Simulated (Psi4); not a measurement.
# SnClF (SMILES [F][Sn][Cl]) at MP2/def2-TZVP (Cholesky decomposition, core potential, density fitting for correlation, cholesky tolerance 1e-05, sweep point 7)

Aim: the vertical ionisation energy of SnClF at MP2/def2-TZVP (Cholesky decomposition, core potential, density fitting for correlation, cholesky tolerance 1e-05, sweep point 7), from 2 runs. 

Program for the calculation: Psi4 1.11.

2 further runs of the same task are left out: 2 set aside as unsound or not needed.

## (1) The system as given

The species is SnClF (3 atoms), meant as a singlet with charge 0. SMILES: `[F][Sn][Cl]`. The shape is that of a PBE0-D4/def2-TZVP optimisation.

Bond lengths: F1–Sn2 1.935 Å, Sn2–Cl3 2.360 Å. Angles: F1–Sn2–Cl3 96.9°.

## (2) The energy at MP2/def2-TZVP (Cholesky decomposition, core potential, density fitting for correlation, cholesky tolerance 1e-05, sweep point 7)

run.py reads:

```python
import psi4

psi4.set_memory('1600 MB')
psi4.set_num_threads(1)
psi4.set_output_file('psi4.out', False)

mol = psi4.geometry("""
0 1
F     -1.389600     0.223100    -0.744400
Sn     0.164300     0.898100     0.190700
Cl     1.214300    -1.186000     0.540500
symmetry c1
""")

psi4.set_options(dict(basis='def2-TZVP', puream=True, scf_type='cd', num_frozen_docc=10, cholesky_tolerance=1e-05))

e = psi4.energy('mp2', molecule=mol)
print(f'mp2 energy: {e:.10f} Eh')
for k, v in sorted(psi4.core.scalar_variables().items()):
    print(f'{k:45s} {v:18.10f}')
```

Started as:

```sh
python run.py
```

psi4.out:

```text
[...]
    !!!  WARNING: ECP capability is in beta. Please check occupations closely.  !!!
[...]
  Running in c1 symmetry.
[...]
  Nuclear repulsion =  163.101645758871712
[...]
  Multiplicity = 1
[...]
  Nalpha       = 24
  Nbeta        = 24
[...]
    Number of basis functions: 118
[...]
 WARNING: Atomic UHF is not converging! Try casting from a smaller basis or call Rob at CCMST.
   -------------------------
[...]
   @RHF iter   1:  -772.33719345931195   -1.94852e+00   4.79617e-03 ADIIS/DIIS
[...]
   @RHF iter  12:  -772.45118022313716   -4.66116e-12   4.88687e-09 DIIS
[...]
    Orbital Energies [Eh]
    ---------------------
    Doubly Occupied:
       1A   -104.812121     2A    -26.236686     3A    -10.541056
       4A     -8.007417     5A     -8.006722     6A     -8.006590
       7A     -5.915752     8A     -4.108031     9A     -4.101895
      10A     -4.098816    11A     -1.525854    12A     -1.375693
      13A     -1.372579    14A     -1.369044    15A     -1.362660
      16A     -1.354888    17A     -1.062362    18A     -0.673603
      19A     -0.603552    20A     -0.597426    21A     -0.540775
      22A     -0.458746    23A     -0.456872    24A     -0.392883
[...]
  @RHF Final Energy:  -772.45118022313716
   => Energetics <=
    Nuclear Repulsion Energy =            163.1016457588717117
    One-Electron Energy =               -1477.1416061330917273
    Two-Electron Energy =                 541.5887801510829149
    Total Energy =                       -772.4511802231371576
[...]
 Multipole Moments:
 ------------------------------------------------------------------------------------
     Multipole            Electronic (a.u.)      Nuclear  (a.u.)        Total (a.u.)
 ------------------------------------------------------------------------------------
 L = 1.  Multiply by 2.5417464519 to convert [e a0] to [Debye]
 Dipole X            :         -1.6825889            2.2437521            0.5611631
 Dipole Y            :         35.2354221          -33.8806926            1.3547295
 Dipole Z            :         -0.0000000            0.0000000           -0.0000000
 Magnitude           :                                                    1.4663547
[...]
```

On the terminal:

```text
mp2 energy: -773.1893891989 Eh
CURRENT CORRELATION ENERGY                         -0.7382089758
CURRENT ENERGY                                   -773.1893891989
CURRENT REFERENCE ENERGY                         -772.4511802231
CUSTOM SCS-MP2 CORRELATION ENERGY                  -0.6959403467
CUSTOM SCS-MP2 TOTAL ENERGY                      -773.1471205698
DD SOLVATION ENERGY                                 0.0000000000
HF KINETIC ENERGY                                 641.8279334283
HF POTENTIAL ENERGY                             -1414.2791136514
HF TOTAL ENERGY                                  -772.4511802231
HF VIRIAL RATIO                                     2.2035175473
MP2 CORRELATION ENERGY                             -0.7382089758
MP2 DOUBLES ENERGY                                 -0.7382089758
MP2 OPPOSITE-SPIN CORRELATION ENERGY               -0.5190815632
MP2 SAME-SPIN CORRELATION ENERGY                   -0.2191274126
MP2 SINGLES ENERGY                                 -0.0000000000
MP2 TOTAL ENERGY                                 -773.1893891989
NUCLEAR REPULSION ENERGY                          163.1016457589
ONE-ELECTRON ENERGY                             -1477.1416061331
PCM POLARIZATION ENERGY                             0.0000000000
PE ENERGY                                           0.0000000000
SCF ITERATION ENERGY                             -772.4511802231
SCF ITERATIONS                                     12.0000000000
SCF TOTAL ENERGY                                 -772.4511802231
SCS-MP2 CORRELATION ENERGY                         -0.6959403467
SCS-MP2 TOTAL ENERGY                             -773.1471205698
TWO-ELECTRON ENERGY                               541.5887801511
```

It took 13 s on 1 thread of Intel Xeon Platinum 8488C (Sapphire Rapids), shared host; peak memory 0.31 GiB.

## (3) The doublet cation

clfsn.py reads:

```python
import psi4

psi4.set_memory(1600000000)
psi4.set_num_threads(1)
psi4.set_output_file('output.dat', False)

geom = psi4.geometry("""
1 2
F     -1.389600     0.223100    -0.744400
Sn     0.164300     0.898100     0.190700
Cl     1.214300    -1.186000     0.540500
symmetry c1
""")

options = {'basis': 'def2-TZVP', 'reference': 'uhf', 'puream': True, 'scf_type': 'cd', 'num_frozen_docc': 10, 'cholesky_tolerance': 1e-05, 'maxiter': 150}
psi4.set_options(options)

e = psi4.energy("mp2", molecule=geom)
print('E =', round(e, 9))
```

Started as:

```sh
python clfsn.py
```

output.dat:

```text
[...]
    !!!  WARNING: ECP capability is in beta. Please check occupations closely.  !!!
[...]
  Running in c1 symmetry.
[...]
  Nuclear repulsion =  163.101645758871712
[...]
  Multiplicity = 2
[...]
  Nalpha       = 24
  Nbeta        = 23
[...]
    Number of basis functions: 118
[...]
 WARNING: Atomic UHF is not converging! Try casting from a smaller basis or call Rob at CCMST.
   -------------------------
[...]
   @UHF iter   1:  -771.96741287168686   -1.57874e+00   4.38340e-03 ADIIS/DIIS
[...]
   @UHF iter  22:  -772.08883664697828   -1.28466e-11   6.08581e-09 DIIS
[...]
   @S^2 Observed:                8.045364327E-01
[...]
    Orbital Energies [Eh]
    ---------------------
    Alpha Occupied:
       1A   -105.093885     2A    -26.471914     3A    -10.819095
       4A     -8.296097     5A     -8.282362     6A     -8.282111
       7A     -6.201326     8A     -4.393356     9A     -4.388482
      10A     -4.382568    11A     -1.761150    12A     -1.661285
      13A     -1.657246    14A     -1.653328    15A     -1.647927
      16A     -1.631029    17A     -1.340090    18A     -0.920066
      19A     -0.832527    20A     -0.819893    21A     -0.803790
      22A     -0.710281    23A     -0.709269    24A     -0.690173
    Alpha Virtual:
      25A     -0.241240    26A     -0.157154    27A     -0.125550
[...]
  @UHF Final Energy:  -772.08883664697828
   => Energetics <=
    Nuclear Repulsion Energy =            163.1016457588717117
    One-Electron Energy =               -1464.5102500101154419
    Two-Electron Energy =                 529.3197676042655075
    Total Energy =                       -772.0888366469782795
  UHF NO Occupations:
  HONO-2 :   22  A 1.9984579
  HONO-1 :   23  A 1.9755986
[...]
 Multipole Moments:
 ------------------------------------------------------------------------------------
     Multipole            Electronic (a.u.)      Nuclear  (a.u.)        Total (a.u.)
 ------------------------------------------------------------------------------------
 L = 1.  Multiply by 2.5417464519 to convert [e a0] to [Debye]
 Dipole X            :         -1.1460888            2.2437521            1.0976633
 Dipole Y            :         35.1655268          -33.8806926            1.2848341
 Dipole Z            :         -0.0000000            0.0000000           -0.0000000
 Magnitude           :                                                    1.6898708
[...]
```

The script printed:

```text
E = -772.793654402
```

Run time: 15 s. Hardware: 1 thread of Intel Xeon Platinum 8488C (Sapphire Rapids), shared host; peak memory 0.31 GiB.

## (4) Summary of results

At MP2/def2-TZVP (Cholesky decomposition, core potential, density fitting for correlation, cholesky tolerance 1e-05, sweep point 7), 10 core orbitals frozen:

| quantity | value |
| --- | --- |
| singlet SnClF: total energy | -773.18939 Eh |
| singlet SnClF: HOMO energy (Hartree–Fock orbitals) | -10.69 eV |
| singlet SnClF: LUMO energy (Hartree–Fock orbitals) | -0.30 eV |
| singlet SnClF: HOMO–LUMO gap (Hartree–Fock orbitals) | 10.39 eV |
| singlet SnClF: correlation energy (10 core orbitals frozen) | -738.2 mEh |
| doublet cation: total energy | -772.79365 Eh |
| doublet cation: HOMO energy (Hartree–Fock orbitals) (highest over α and β) | -18.74 eV |
| doublet cation: LUMO energy (Hartree–Fock orbitals) (lowest over α and β) | -9.03 eV |
| doublet cation: correlation energy (10 core orbitals frozen) | -704.8 mEh |
| doublet cation: ⟨S²⟩ of the reference determinant | 0.805 |
| vertical ionisation energy (to the doublet cation) | 10.768 eV |

**Reading.** The vertical ionisation energy comes to 10.77 eV (248 kcal/mol).
